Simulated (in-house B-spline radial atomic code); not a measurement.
# Hs⁺: ionisation energy by several methods

The task here is to estimate one member of a computed series from the others.

The numbers are computed with in-house B-spline radial atomic code version 1 (non-relativistic, several functionals, spin-polarised, exact exchange averaged over the configuration; spherical all-electron atom at the radial basis limit), except any that are marked as measured or tabulated.

## The atom as given

| Item | Value |
| --- | --- |
| element | hassium (Z = 108) |
| charge | +1 |
| electrons | 107 |
| configuration | [Rn] 5f14 6d5 7s2 |
| nucleus | point |

The outer shells:

[Rn] 5f14 6d5 7s2
```
[Rn] core
5f [↑↓][↑↓][↑↓][↑↓][↑↓][↑↓][↑↓]
6d [↑ ][↑ ][↑ ][↑ ][↑ ]
7s [↑↓]
```

Where spins are not typed, each open shell is filled with up spins first.

The first run:

The run's settings:

```ini
Z = 108
electrons = 107.0
configuration = [Rn] 5f14 6d5 7s2
hamiltonian = nr
method = b97_1
spin_polarised = True
exact_exchange = averaged over the configuration
```

The run is started by

```console
$ python run_scf.py task.json out
```

The settings of every run stand in task.json; they run in order.

Steps of the session up to this table: B97-1, a global hybrid; B3LYP, a global hybrid; TPSSh, a global hybrid; BHandHLYP, a global hybrid; r2SCAN0, a global hybrid.

One table of the session follows, with a row left open; its other results are not shown here.

| method | ΔSCF (eV) |
| --- | --- |
| B97-1 | 14.266 |
| B3LYP | 13.998 |
| TPSSh | ? |
| BHandHLYP | 13.703 |
| r2SCAN0 | 13.280 |

Q: Estimate the row for TPSSh from the others.

As computed: ΔSCF (eV): 13.387. In the column «ΔSCF (eV)» it lies between r2SCAN0 (13.280) and BHandHLYP (13.703).

Limits of these values: These runs leave out relativity, which matters at this nuclear charge.

Cost: 5 timed runs behind this took 0.96 to 1.3 s of wall time each (median 1 s), on one thread (processor not recorded).
